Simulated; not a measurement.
# EuMnBi2 (Immm): equation of state, part 2 of 4

How stiff is EuMnBi2 (Immm)? Energies and pressures are computed at volumes on both sides of the relaxed cell and fitted.

DFT PBE+U (U_eff = 6 eV on Eu 4f), scalar-relativistic, plane waves, PAW.

## 3. At 1.020 of the relaxed volume

The input, input.yaml:

```yaml
crystal:
  lattice:
    - [-2.2938942961, 2.3045209819, 11.3233415505]
    - [2.2938942961, -2.3045209819, 11.3233415505]
    - [2.2938942961, 2.3045209819, -11.3233415505]
  atoms:
    - { symbol: Eu, position: [0.1188758617, 0.1188758617, 0.0], spin: 7.69 }
    - { symbol: Eu, position: [0.8811240945, 0.8811240945, 0.0], spin: -7.69 }
    - { symbol: Mn, position: [0.7503642865, 0.2503642865, 0.5], spin: 4.28 }
    - { symbol: Mn, position: [0.2496357449, 0.7496357449, 0.5], spin: -4.28 }
    - { symbol: Bi, position: [0.4999999961, -3.9e-09, 0.5] }
    - { symbol: Bi, position: [-1.16e-08, 0.4999999884, 0.5] }
    - { symbol: Bi, position: [0.3247166846, 0.3247166846, 0.0] }
    - { symbol: Bi, position: [0.6752833433, 0.6752833433, 0.0] }
basis:
  ecutwfc: 300
  ecutrho_ratio: 4
kpoints:
  mp_grid: { grid: [6, 6, 6] }
hamiltonian:
  xc: pbe
  hubbard:
    sites:
      - { species: Eu, l: f, u_eff: 6.0, starting_ns: start.occupation_matrices }
    ns_hold: { iters: 6 }
scf:
  occupations: { method: gaussian, width: 0.05 }
  lower_state_search: "off"
output:
  forces: true
  stress: true
  eigenvalues: true
  populations: true
magnetization:
  spin_polarized: true
relax:
  f_tol: 0.01
  max_steps: 40
  cell: { stress_tol: 0.1, fix: [volume] }
```

The open shells start from the occupation matrices of the run at the neighbouring geometry (file start.occupation_matrices).

The run is started by

```
$ dft run input.yaml --threads 4 --pin off --max-ram 10240MiB --backend cpu --events-out ev --progress --plain --runs-dir out
```

Output:

```text
Warning: basis.ecutwfc = 300 eV is below the records' recommended 420 eV, and the density's cutoff is lower with it unless basis.ecutrho_ratio is high enough to keep the records' density cutoff: compare with a run at a higher cutoff
Warning: basis.ecutrho_ratio = 4 (ecutrho = 1200 eV) is below the records' recommended 1680 eV
Warning: RAYON_NUM_THREADS=4 ignored (pool sized by the plan → 4); use --threads N
basis.fft_grid_basis auto: the FFT boxes are laid along the combinations [[1, 0, 1], [0, 1, 1], [0, 0, 1]] of the cell's own vectors, 4.609, 4.588 and 11.781 Å long. The dense box has 27×27×72 points. Along the cell's own vectors, as sized, it would have 72×72×72, 7.11 times as many. Of the 4 symmetry operations that the crystal satisfies within crystal.symmetry.tolerance (time reversal apart; of a slab, those that keep its plane) the dense box along the cell's own vectors carries 4, and the one as laid loses 3 of those. basis.fft_grid_basis: typed keeps the cell's own vectors: state it where this run's energies or levels are differenced outside the engine with another run's, or held beside a run that keeps those vectors.
Eu: projections on atomic orbitals take those of the free atom [Kr 4d10] 4f7 5s2 5p6 5d0 6s2, of charge +0.00 (hamiltonian.pseudopotentials.projection_atoms); the dataset's partial waves leave at most 1.0e-3 of an orbital's norm unspanned inside its sphere
Mn: projections on atomic orbitals take those of the free atom [Ne] 3s2 3p6 3d5 4s2, of charge +0.00 (hamiltonian.pseudopotentials.projection_atoms); the dataset's partial waves leave at most 9.0e-7 of an orbital's norm unspanned inside its sphere
Bi: projections on atomic orbitals take those of the free atom [Xe 4f14] 5d10 6s2 6p3, of charge +0.00 (hamiltonian.pseudopotentials.projection_atoms); the dataset's partial waves leave at most 4.7e-5 of an orbital's norm unspanned inside its sphere
hamiltonian.hubbard.sites[].starting_ns: atoms 0, 1 take their starting occupation matrices from start.occupation_matrices, whose run converged (SHA-256 )
Engine: dft, x86_64-unknown-linux-gnu
Pseudopotentials: kind: paw
Pseudopotential: Eu, paw, valence charge 17, recommended cutoff 420 eV (normal), Eu.paw
Pseudopotential: Mn, paw, valence charge 15, recommended cutoff 420 eV (normal), Mn.paw
Pseudopotential: Bi, paw, valence charge 15, recommended cutoff 420 eV (normal), Bi.paw
Functional definition: PBE
  parameter kappa = 0.804
  parameter beta = 0.06672455060314922
  exchange = pbe_x(kappa = kappa, mu = beta*pi^2/3)
  correlation = pbe_c(beta = beta)
Crystal: 8 atoms, lattice volume = 239.436 Å³
Basis set: ecut = 300 eV, 2843 PW (Γ), FFT grids on a1+a3, a2+a3, a3, exchange–correlation on 54×54×144 points (8 copies of the dense FFT grid, shifted against one another)
Bands: 89, of which v1, the nominal top of the filled ones, is band 62 counted from 1 (61 counted from 0)
Symmetry: 4 space group operations
Space group: Imm2 (ITA 44), of the structure as read, at distance tolerance 6.2e-5 Å
Magnetic group: BNS 71.535 (UNI 633), of the structure as read, at distance tolerance 6.2e-5 Å
k-points: 46 of 216 (time reversal used)
Non-local potential: Eu, projectors of the file, l = 0: 3, l = 1: 2, l = 2: 2, l = 3: 3
Non-local potential: Mn, projectors of the file, l = 0: 3, l = 1: 2, l = 2: 3, l = 3: 1
Non-local potential: Bi, projectors of the file, l = 0: 2, l = 1: 2, l = 2: 2, l = 3: 2
PAW form: soft (Blöchl's): semilocal exchange-correlation on the pseudo side does not see the compensation charge
PAW one-centre angular grid: Eu, 590 points (default); XC on 64 Gauss nodes
PAW one-centre angular grid: Mn, 590 points (default); XC on 64 Gauss nodes
PAW one-centre angular grid: Bi, 590 points (default); XC on 64 Gauss nodes
Initial density: superposition of atomic densities (chi_scale 0.1, normalization cell)
Starting moments: Σ|m| = 23.94 μB on 4 of 8 sites
Starting magnetic order: antiferromagnet; an inversion exchanges its spin sublattices: spin-degenerate at every k-point
Initial wavefunctions: pseudopotential atomic-orbital guess
Functional: x = pbe(κ = 0.804, μ = 0.2195149727645171), c = pbe(β = 0.06672455060314922)
SCF iter   1: F=—  HF=-74914.715457 eV  |F-HF|=—  |Δ(HF+E_count)|=         —  Δρ=1.59e-1 (↑1.59e-1 ↓1.59e-1)  dr2=1.51e1  dr2_m=5.27e1  M=0.000 μB ∫|m|=22.871 μB  β_m=0.30  ethr=3.10e-3  ⟨swp⟩=6.0  Hψ=29765  notcnv=0  defer=54
preconditioner: auto → Kerker (q_TF=auto, 2.445 Å⁻¹)  [metal: Δε(μ)=0.002 eV  Ē_g=15.984 eV  σ=0.050 eV  W_gap=0.03  n_scr=60 (ndim 8)  ℏωp=24.5 eV  f_vac=0.000  D(μ)=7.56/eV (n_scr^D=60)]
spin=Collinear: Kerker preconditioning applied to the charge; magnetization (m = ρ↑ − ρ↓) channel mixes plain (no charge-response kernel on spin).
SCF iter   2: F=—  HF=-74916.323718 eV  |F-HF|=—  |Δ(HF+E_count)|=    1.61e0  Δρ=1.08e-1 (↑1.08e-1 ↓1.08e-1)  dr2=2.85e0  dr2_m=2.50e1  M=0.000 μB ∫|m|=23.390 μB  β_m=1.00  ethr=3.10e-3  ⟨swp⟩=2.6  Hψ=15160  notcnv=0  defer=1776
preconditioner: auto → Resta (q_TF=auto, 2.445 Å⁻¹)  ε∞=3.2  [insulator: Δε(μ)=0.272 eV  Ē_g=16.369 eV  σ=0.050 eV  W_gap=1.00  n_scr=60 (ndim 8)  ℏωp=24.5 eV  f_vac=0.000  D(μ)=0.00/eV (n_scr^D=0)  ε∞_Penn≈3.2]
spin=Collinear: Resta preconditioning applied to the charge; magnetization (m = ρ↑ − ρ↓) channel mixes plain (no charge-response kernel on spin).
SCF iter   3: F=—  HF=-74910.695626 eV  |F-HF|=—  |Δ(HF+E_count)|=    5.63e0  Δρ=1.58e-2 (↑1.58e-2 ↓1.58e-2)  dr2=1.03e0  dr2_m=3.83e-1  M=0.000 μB ∫|m|=23.007 μB  β_m=1.00  ethr=2.30e-3  ⟨swp⟩=2.1  Hψ=15027  notcnv=0  defer=1912
SCF iter   4: F=—  HF=-74913.745224 eV  |F-HF|=—  |Δ(HF+E_count)|=    3.05e0  Δρ=4.36e-3 (↑4.36e-3 ↓4.36e-3)  dr2=2.25e-1  dr2_m=1.06e-2  M=-0.000 μB ∫|m|=22.921 μB  β_m=1.00  ethr=8.34e-4  ⟨swp⟩=2.1  Hψ=14956  notcnv=0  defer=1896
SCF iter   5: F=—  HF=-74916.091776 eV  |F-HF|=—  |Δ(HF+E_count)|=    2.35e0  Δρ=3.39e-3 (↑3.38e-3 ↓3.39e-3)  dr2=9.97e-2  dr2_m=1.09e-2  M=0.000 μB ∫|m|=23.012 μB  β_m=0.30  ethr=1.82e-4  ⟨swp⟩=2.4  Hψ=11903  notcnv=0  defer=1896
SCF iter   6: F=—  HF=-74917.187236 eV  |F-HF|=—  |Δ(HF+E_count)|=    1.10e0  Δρ=2.06e-3 (↑2.06e-3 ↓2.05e-3)  dr2=3.31e-2  dr2_m=6.24e-3  M=-0.000 μB ∫|m|=22.998 μB  β_m=0.30  ethr=8.04e-5  ⟨swp⟩=2.0  Hψ=14750  notcnv=0  defer=1906
SCF iter   7: F=—  HF=-74917.820808 eV  |F-HF|=—  |Δ(HF+E_count)|=   6.34e-1  Δρ=2.94e-3 (↑2.93e-3 ↓2.94e-3)  dr2=2.80e-2  dr2_m=1.30e-2  M=0.000 μB ∫|m|=22.936 μB  β_m=0.30  ethr=2.67e-5  ⟨swp⟩=2.1  Hψ=12184  notcnv=0  defer=1890
Mixer restart at iter 7: flushing history
SCF iter   8: F=—  HF=-74918.106969 eV  |F-HF|=—  |Δ(HF+E_count)|=         —  Δρ=1.33e-3 (↑1.33e-3 ↓1.32e-3)  dr2=4.83e-4  dr2_m=3.79e-3  M=-0.000 μB ∫|m|=22.959 μB  β_m=1.00  ethr=2.25e-5  ⟨swp⟩=2.0  Hψ=14240  notcnv=0  defer=1886
SCF iter   9: F=—  HF=-74918.256036 eV  |F-HF|=—  |Δ(HF+E_count)|=   1.49e-1  Δρ=4.09e-4 (↑3.96e-4 ↓4.09e-4)  dr2=3.82e-4  dr2_m=2.60e-4  M=0.000 μB ∫|m|=22.968 μB  β_m=1.00  ethr=3.89e-7  ⟨swp⟩=2.2  Hψ=12282  notcnv=0  defer=1886
SCF iter  10: F=—  HF=-74918.320049 eV  |F-HF|=—  |Δ(HF+E_count)|=   6.40e-2  Δρ=1.95e-4 (↑1.93e-4 ↓1.95e-4)  dr2=8.26e-5  dr2_m=4.62e-5  M=-0.000 μB ∫|m|=22.965 μB  β_m=0.30  ethr=3.08e-7  ⟨swp⟩=2.0  Hψ=11895  notcnv=0  defer=1886
Mixer restart at iter 10: flushing history
spin-set hold released at iteration 10 (site moments contracting): the magnetisation degrees of freedom join the quasi-Newton model from the next iteration; the mixer history was flushed
SCF iter  11: F=—  HF=-74918.348809 eV  |F-HF|=—  |Δ(HF+E_count)|=   2.88e-2  Δρ=2.41e-4 (↑2.41e-4 ↓2.39e-4)  dr2=4.32e-5  dr2_m=1.09e-4  M=0.000 μB ∫|m|=22.963 μB  β_m=0.63  ethr=6.66e-8  ⟨swp⟩=2.1  Hψ=11861  notcnv=0  defer=1886
SCF iter  12: F=—  HF=-74918.377778 eV  |F-HF|=—  |Δ(HF+E_count)|=   2.90e-2  Δρ=2.08e-4 (↑1.69e-4 ↓2.08e-4)  dr2=1.43e-4  dr2_m=5.38e-5  M=-0.000 μB ∫|m|=22.959 μB  β_m=0.78  ethr=3.48e-8  ⟨swp⟩=3.0  Hψ=17107  notcnv=0  defer=1886
SCF iter  13: F=—  HF=-74918.378004 eV  |F-HF|=—  |Δ(HF+E_count)|=   2.26e-4  Δρ=4.37e-4 (↑3.91e-4 ↓4.37e-4)  dr2=1.98e-3  dr2_m=1.60e-5  M=0.001 μB ∫|m|=22.963 μB  β_m=0.53  ethr=3.48e-8  ⟨swp⟩=2.7  Hψ=13728  notcnv=0  defer=1886  recentre
SCF iter  14: F=—  HF=-74918.377820 eV  |F-HF|=—  |Δ(HF+E_count)|=   1.84e-4  Δρ=6.71e-5 (↑5.96e-5 ↓6.71e-5)  dr2=1.37e-5  dr2_m=6.19e-6  M=-0.000 μB ∫|m|=22.960 μB  β_m=0.64  ethr=3.48e-8  ⟨swp⟩=2.6  Hψ=13081  notcnv=0  defer=1886
SCF iter  15: F=—  HF=-74918.377826 eV  |F-HF|=—  |Δ(HF+E_count)|=   5.84e-6  Δρ=5.91e-5 (↑5.91e-5 ↓4.59e-5)  dr2=4.11e-5  dr2_m=4.25e-7  M=0.000 μB ∫|m|=22.959 μB  β_m=0.44  ethr=1.11e-8  ⟨swp⟩=2.3  Hψ=12033  notcnv=0  defer=1886
SCF iter  16: F=—  HF=-74918.377822 eV  |F-HF|=—  |Δ(HF+E_count)|=   3.76e-6  Δρ=5.39e-6 (↑5.39e-6 ↓5.31e-6)  dr2=3.34e-7  dr2_m=9.94e-9  M=-0.000 μB ∫|m|=22.960 μB  β_m=0.41  ethr=1.11e-8  ⟨swp⟩=2.0  Hψ=11829  notcnv=0  defer=1886
iter 17 did not close the SCF: its close was put off until two iterations running show no level that it waits for move by more than its bar (scf_convergence_deferred on its scf_iter line)
SCF iter  17: F=-74918.377823 eV  HF=-74918.377823 eV  |F-HF|=3.86e-8  |Δ(HF+E_count)|=   3.26e-8  Δρ=2.29e-6 (↑2.29e-6 ↓2.24e-6)  dr2=3.95e-8  dr2_m=4.25e-9  M=0.000 μB ∫|m|=22.960 μB  β_m=0.71  ethr=8.06e-11  ⟨swp⟩=15.9  Hψ=53990  notcnv=0
iter 18 did not close the SCF: its close was put off until two iterations running show no level that it waits for move by more than its bar (scf_convergence_deferred on its scf_iter line)
SCF iter  18: F=-74918.377823 eV  HF=-74918.377823 eV  |F-HF|=8.73e-11  |Δ(HF+E_count)|=   4.56e-8  Δρ=4.29e-7 (↑4.04e-7 ↓4.29e-7)  dr2=1.56e-9  dr2_m=7.48e-11  M=0.000 μB ∫|m|=22.960 μB  β_m=0.74  ethr=3.19e-11  ⟨swp⟩=1.5  Hψ=19915  notcnv=0
SCF iter  19: F=-74918.377823 eV  HF=-74918.377823 eV  |F-HF|=2.91e-11  |Δ(HF+E_count)|=  5.38e-10  Δρ=1.77e-7 (↑1.28e-7 ↓1.77e-7)  dr2=1.75e-10  dr2_m=2.61e-11  M=0.000 μB ∫|m|=22.960 μB  ethr=1.26e-12  ⟨swp⟩=1.6  Hψ=20591  notcnv=0
SCF 1 converged in 19 iterations: F = -74918.377823 eV  dr2 = 1.75e-10
relax step   1: F+E_penalty+E_count = -74918.37782255 eV  Δ(F+E_penalty+E_count) = +0.000e0 eV  max|allowed force component| = 7.824e-2 eV/Å  Δτ_max = 0.0000 Å  P = -0.805 GPa  Ω = 239.436 Å³  fix = [volume]  reactions: volume -0.805 GPa  (19 SCF iters, dr2 threshold 1.00e-7 eV, accepted)
[... from here on, the SCF cycles and remarks between the steps are left out ...]
relax step   2: F+E_penalty+E_count = -74918.37890949 eV  Δ(F+E_penalty+E_count) = -1.087e-3 eV  max|allowed force component| = 3.551e-2 eV/Å  Δτ_max = 0.0239 Å  P = -0.649 GPa  Ω = 239.436 Å³  fix = [volume]  reactions: volume -0.649 GPa  (11 SCF iters, dr2 threshold 3.83e-7 eV, accepted)
relax step   3: F+E_penalty+E_count = -74918.37951158 eV  Δ(F+E_penalty+E_count) = -6.021e-4 eV  max|allowed force component| = 6.892e-3 eV/Å  Δτ_max = 0.0068 Å  P = -0.690 GPa  Ω = 239.436 Å³  energy of the carried Pulay correction = +2.998e-15 eV  fix = [volume]  reactions: volume -0.690 GPa  (9 SCF iters, dr2 threshold 7.88e-8 eV, accepted)
relax step   4: F+E_penalty+E_count = -74918.37952672 eV  Δ(F+E_penalty+E_count) = -1.514e-5 eV  max|allowed force component| = 6.839e-3 eV/Å  Δτ_max = 0.0000 Å  P = -0.686 GPa  Ω = 239.436 Å³  fix = [volume]  reactions: volume -0.686 GPa  stress off target by 1.95e-1 GPa on what of the cell is left free  SCF on the basis re-selected at this cell (its energy is not comparable with the rows above)  (11 SCF iters)
relax step   5: F+E_penalty+E_count = -74918.37968688 eV  Δ(F+E_penalty+E_count) = -1.602e-4 eV  max|allowed force component| = 6.352e-3 eV/Å  Δτ_max = 0.0018 Å  P = -0.679 GPa  Ω = 239.436 Å³  energy of the carried Pulay correction = -2.651e-4 eV  fix = [volume]  reactions: volume -0.679 GPa  (10 SCF iters, dr2 threshold 9.46e-8 eV, accepted)
relax step   6: F+E_penalty+E_count = -74918.38152547 eV  Δ(F+E_penalty+E_count) = -1.839e-3 eV  max|allowed force component| = 7.041e-3 eV/Å  Δτ_max = 0.0000 Å  P = -0.677 GPa  Ω = 239.436 Å³  fix = [volume]  reactions: volume -0.677 GPa  stress off target by 1.18e-1 GPa on what of the cell is left free  SCF on the basis re-selected at this cell (its energy is not comparable with the rows above)  (9 SCF iters)
relax step   7: F+E_penalty+E_count = -74918.38163204 eV  Δ(F+E_penalty+E_count) = -1.066e-4 eV  max|allowed force component| = 6.973e-4 eV/Å  Δτ_max = 0.0043 Å  P = -0.654 GPa  Ω = 239.436 Å³  energy of the carried Pulay correction = -1.117e-4 eV  fix = [volume]  reactions: volume -0.654 GPa  (10 SCF iters, dr2 threshold 3.49e-8 eV, accepted)
relax step   8: F+E_penalty+E_count = -74918.38337110 eV  Δ(F+E_penalty+E_count) = -1.739e-3 eV  max|allowed force component| = 6.697e-4 eV/Å  Δτ_max = 0.0000 Å  P = -0.653 GPa  Ω = 239.436 Å³  fix = [volume]  reactions: volume -0.653 GPa  stress off target by 8.82e-2 GPa on what of the cell is left free  SCF on the basis re-selected at this cell (its energy is not comparable with the rows above)  (9 SCF iters)
basis re-selected at this cell: Δ(F+E_penalty+E_count) = -1.739e-3 eV, ΔP = +0.001 GPa vs the last step (what re-selecting the basis moved, of the pressure what is left beyond the Pulay correction that the steps carried, after the strain that the cell walked since its last selection, with what the two solves' SCF thresholds leave and, on support functions, any second-order correction that the steps lacked; it is no measure of the basis error at this ecutwfc). This SCF's stress stands 8.82e-2 GPa from its target on what of the cell is left free (relax.cell.stress_tol is 1.00e-1 GPa) and its largest allowed force component is 6.70e-4 eV/Å (relax.f_tol is 1.00e-2 eV/Å): within both
SCF converged after 9 iterations
Magnetization: 0.0000 μB (62.0000 up, 62.0000 down)
Absolute magnetization: 22.9439 μB (∫|ρ↑−ρ↓|, with the PAW one-centre terms)
Spin contamination: 11.4028 ħ² per cell (⟨S²⟩ above its minimum at these occupations)
Per-site moments (μB) at R_I (Å): [(6.996247815717129, 1.443739734936352), (-6.99624774143921, 1.4437397598701225), (3.9200209380740296, 1.173545650633246), (-3.920020908329308, 1.1735456482520652), (-1.265299158483962e-8, 1.338209935081711), (-1.129518903293283e-8, 1.338209935081711), (0.010802659267571181, 1.173545650633246), (-0.01080268822523287, 1.1735456482520652)]
Free energy (F): -74918.383371 eV
Harris-Foulkes:  -74918.383371 eV  (|F-HF|=1.46e-10)
Internal energy: -74918.381914 eV  (E = F + TS)
E sigma→0 (E₀):  -74918.382643 eV
Entropy (-TS):   -0.001457 eV (-0.182 meV/atom)
Fermi energy:    10.692667 eV
--- Per-component energies (eV) ---
  E_band       = -1021.172001
  E_kinetic    = 2516.673834
  E_local      = -15808.166754  (includes V_loc(G=0)·N_el)
  E_nonlocal   = 3701.400974
  E_hartree    = 6053.512824
  E_xc         = -1178.455076
  E_vxc        = -1263.236579  (∫ρ·V_xc dr)
  E_hubbard    = 0.163863  (on-site DFT+U / exact-exchange correction)
  E_vhub       = -41.608018  (the Hubbard potential's part of the band-sum identity)
  E_paw        = -58057.622917  (= ΣΔE_a)
  E_vpaw       = -2233.255680  (= ΣTr[D̂ρ^β])
  E_aug_tail   = -0.005920  (compensation charges beyond the density's cutoff)
  E_ewald      = -12145.882741
  E_smearing   = -0.001457  (= −TS)
  E_closure    = 0.000000  (closes the sum)
  Σ components = -74918.383371   (vs F -74918.383371, Δ=0.00e0)
--- Specified on-site occupations, and those of the state reported ---
  electrons in the specified blocks: 13.9758 specified, 13.9786 found
  site 0 (l=f) ↑: largest change of an orbital's occupation 0.0005; electrons 6.9791 specified, 6.9810 found; spectral distance 0.0008
  site 1 (l=f) ↓: largest change of an orbital's occupation 0.0005; electrons 6.9791 specified, 6.9810 found; spectral distance 0.0008
  site 1 (l=f) ↑: largest change of an orbital's occupation 0.0001; electrons 0.0088 specified, 0.0083 found; spectral distance 0.0002
  site 0 (l=f) ↓: largest change of an orbital's occupation 0.0001; electrons 0.0088 specified, 0.0083 found; spectral distance 0.0002
--- Forces (eV/Å), atoms counted from 1 ---
  atom   1  Eu    -0.00000000    -0.00000000    -0.00034237
  atom   2  Eu     0.00000000     0.00000000     0.00034171
  atom   3  Mn     0.00000000    -0.00000000    -0.00066970
  atom   4  Mn    -0.00000000     0.00000000     0.00066952
  atom   5  Bi     0.00000000    -0.00000000     0.00000056
  atom   6  Bi    -0.00000000     0.00000000     0.00000057
  atom   7  Bi    -0.00000000     0.00000000    -0.00024470
  atom   8  Bi     0.00000000    -0.00000000     0.00024404
  max |Σ_I F_I| component: 3.69e-7 eV/Å
--- Stress (GPa, compression-positive) ---
       -0.695413       0.000000      -0.000000
        0.000000      -0.698021       0.000000
       -0.000000       0.000000      -0.564451
  P = ⅓ Tr σ = -0.6526 GPa (-6.526 kbar)
--- Band table (eV; the first three rows and the last of 92) ---
  k-point 0 ↑: bands = ["-70.8017", "-66.6750", "-39.5831", "-39.5152", "-39.5111", "-35.5117", "-35.4756", "-35.4722", "-29.9098", "-26.7382", "-11.9518", "-11.8246", "-11.6259", "-11.6199", "-11.6180", "-11.6179", "-11.5708", "-11.5652", "-11.5550", "-11.5541", "-11.5518", "-11.5459", "-11.5458", "-11.5414", "-11.5271", "-11.5269", "-11.5199", "-11.5166", "-11.4961", "-11.4413", "-8.8043", "-8.7568", "-8.7525", "-6.4663", "-6.3854", "-6.3773", "-1.3119", "-0.4510", "0.0562", "2.5838", "6.6163", "6.9177", "7.4432", "7.4470", "7.8695", "8.0567", "8.1533", "8.1738", "8.1879", "8.3918", "8.4723", "8.4926", "8.5106", "8.5204", "8.6095", "8.6497", "9.0667", "9.1083", "10.2883", "10.3064", "10.3919", "10.4727", "11.2846", "11.5435", "11.7361", "11.7768", "12.0330", "12.7656", "12.8420", "13.4737", "13.5661", "13.6385", "14.0909", "14.1249", "14.1618", "14.5899", "14.6031", "15.0026", "15.0909", "15.6825", "15.8458", "15.9136", "16.0199", "16.0618", "16.2771", "16.9118", "17.0139", "18.1091", "18.8852"]
[... 3 lines left out ...]
Occupation matrices written to <dir>
--- Relaxed structure (5 steps of the walk, 5 accepted, 3 SCFs on fresh bases) ---
  F+E_penalty+E_count = -74918.38337110 eV   max|allowed force component| = 6.697e-4 eV/Å   (the final SCF, on the basis selected at the relaxed cell)
  cell:  # Å, volume = 239.4356 Å³
    - [-2.288999309081647, 2.2989042764237917, 11.375280789325327]
    - [2.288999309081647, -2.2989042764237917, 11.375280789325327]
    - [2.288999309081647, 2.2989042764237917, -11.375280789325327]
  atoms:
    - { symbol: Eu, position: [0.11826618813566242, 0.11826618813566242, 0.0] }
    - { symbol: Eu, position: [0.8817338172433019, 0.8817338172433019, 0.0] }
    - { symbol: Mn, position: [0.7503312675209504, 0.2503312675209505, 0.5] }
    - { symbol: Mn, position: [0.24966873034786477, 0.7496687303478646, 0.49999999999999994] }
    - { symbol: Bi, position: [0.49999999923174715, -7.682529669689794e-10, 0.5000000000000001] }
    - { symbol: Bi, position: [-7.790563025284559e-10, 0.49999999922094357, 0.4999999999999999] }
    - { symbol: Bi, position: [0.32399788659843803, 0.32399788659843803, 0.0] }
    - { symbol: Bi, position: [0.6760021117010917, 0.6760021117010917, 0.0] }
--- Löwdin populations: 8 sites ---
  site symbol       q [e]    m [muB]
     0     Eu     16.9169     7.1736
     1     Eu     16.9169    -7.1736
     2     Mn     14.2251     4.1189
     3     Mn     14.2251    -4.1189
     4     Bi     15.0381    -0.0000
     5     Bi     15.0405    -0.0000
     6     Bi     15.5988     0.0218
     7     Bi     15.5988    -0.0218
  spilling = 0.003546 (of n_electrons = 124.000000)
```

It took 12 min on 4 threads of Intel Xeon at 2.50GHz (Skylake/Cascade Lake), shared host; peak memory 1.6 GiB.

How the relaxation went:

```csv
step,energy from step 1 (meV/atom),largest force component (eV/Å),pressure (GPa),volume (Å³/atom)
1,0.0,0.078,-0.80,29.929
2,-0.1,0.036,-0.65,29.929
3,-0.2,0.007,-0.69,29.929
4,-0.2,0.007,-0.69,29.929
5,-0.2,0.006,-0.68,29.929
6,-0.5,0.007,-0.68,29.929
7,-0.5,0.001,-0.65,29.929
8,-0.7,0.001,-0.65,29.929
```

Step 1 is the start. Steps 4, 6 repeat a cell on a basis chosen anew, so the energy can jump there without a move. Step 8 repeats the geometry before it on a plane-wave basis chosen anew for the final cell, which shifts the energy by -0.2 meV/atom.

Read off: volume 29.929 Å³/atom, pressure -0.65 GPa, gap on the mesh 0.08 eV, spin moments in the atoms' spheres Eu 7.00, -7.00; Mn 3.92, -3.92 μB.

(Continued in part 3 of 4.)
